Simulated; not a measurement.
# Rb3Cu: a trial structure relaxed

Where does Rb3Cu go from the start given, A15 type (Pm-3n, No. 223)?

Program: an electronic-structure code. Level of theory: DFT PBE, scalar-relativistic, plane waves, PAW. These are calculated values, not measurements.

### 1 The structure to begin with

It takes space group Pm-3n (No. 223, cubic). The conventional cell has a = 6.555 Å, b = 6.555 Å, c = 6.555 Å, α = 90.00°, β = 90.00°, γ = 90.00°. Rb (site symmetry -4m2) is surrounded by 2 Rb at 3.28 Å and 4 Cu at 3.66 Å. Cu (site symmetry m-3) has 12 Rb at 3.66 Å as nearest neighbours.

As a file:

```
Rb Cu
1.0
     6.55528    0.00000    0.00000
     0.00000    6.55528    0.00000
     0.00000    0.00000    6.55528
Rb Cu
6 2
Direct
  0.00000 0.50000 0.25000
  0.00000 0.50000 0.75000
  0.25000 0.00000 0.50000
  0.75000 0.00000 0.50000
  0.50000 0.75000 0.00000
  0.50000 0.25000 0.00000
  0.00000 0.00000 0.00000
  0.50000 0.50000 0.50000
```

This is candidate A: A15 type (Pm-3n, No. 223).

### 2 Probe: one point at the start (candidate A)

Contents of input.yaml:

```yaml
crystal:
  lattice:
    - [6.5552832671, 0.0, 0.0]
    - [0.0, 6.5552832671, 0.0]
    - [0.0, 0.0, 6.5552832671]
  atoms:
    - { symbol: Rb, position: [0.0, 0.5, 0.25] }
    - { symbol: Rb, position: [0.0, 0.5, 0.75] }
    - { symbol: Rb, position: [0.25, 0.0, 0.5] }
    - { symbol: Rb, position: [0.75, 0.0, 0.5] }
    - { symbol: Rb, position: [0.5, 0.75, 0.0] }
    - { symbol: Rb, position: [0.5, 0.25, 0.0] }
    - { symbol: Cu, position: [0.0, 0.0, 0.0] }
    - { symbol: Cu, position: [0.5, 0.5, 0.5] }
basis:
  ecutwfc: 420
kpoints:
  mp_grid: { grid: [4, 4, 4] }
hamiltonian:
  xc: pbe
scf:
  occupations: { method: gaussian, width: 0.1 }
  lower_state_search: "off"
output:
  forces: true
  stress: true
  eigenvalues: true
```

On the command line:

```sh
$ dft run input.yaml --threads 1 --pin off --max-ram 2560MiB --backend cpu --events-out ev --progress --plain --runs-dir out
```

Output, shortened:

```text
Warning: RAYON_NUM_THREADS=1 ignored (pool sized by the plan → 1); use --threads N
[...]
Pseudopotentials: kind: paw
Pseudopotential: Rb, paw, valence charge 9, recommended cutoff 420 eV (normal), Rb.paw
Pseudopotential: Cu, paw, valence charge 19, recommended cutoff 420 eV (normal), Cu.paw
Functional definition: PBE
[...]
Crystal: 8 atoms, lattice volume = 281.692 Å³
Basis set: ecut = 420 eV, 5449 PW (Γ), exchange–correlation on 90×90×90 points (8 copies of the dense FFT grid, shifted against one another)
Bands: 56, of which v1, the nominal top of the filled ones, is band 46 counted from 1 (45 counted from 0)
Symmetry: 48 space group operations
Space group: Pm-3n (ITA 223), of the structure as read, at distance tolerance 6.6e-5 Å
[...]
Entropy (-TS):   -0.012343 eV (-1.543 meV/atom)
Fermi energy:    7.217506 eV
[...]
--- Forces (eV/Å), atoms counted from 1 ---
  atom   1  Rb    -0.00000000    -0.00000000     0.00000000
  atom   2  Rb    -0.00000000    -0.00000000    -0.00000000
  atom   3  Rb    -0.00000000    -0.00000000     0.00000000
  atom   4  Rb    -0.00000000     0.00000000     0.00000000
  atom   5  Rb     0.00000000    -0.00000000     0.00000000
  atom   6  Rb    -0.00000000     0.00000000    -0.00000000
  atom   7  Cu     0.00000000     0.00000000     0.00000000
  atom   8  Cu     0.00000000    -0.00000000     0.00000000
[...]
--- Stress (GPa, compression-positive) ---
        5.027245      -0.000000       0.000000
        0.000000       5.027245      -0.000000
        0.000000      -0.000000       5.027245
  P = ⅓ Tr σ = 5.0272 GPa (50.272 kbar)
--- Band table (eV; the first three rows and the last of 10) ---
[...]
```

Wall time 2.8 s (1 thread of AMD EPYC 9B45 (Zen 5), shared host); peak memory 0.56 GiB.

Read-out: pressure 5.0 GPa, largest force 0.00 eV/Å, gap on this mesh none (metal). Stress or forces are large, so a loose relaxation on a coarse mesh comes first.

[end of part 1 of 4]
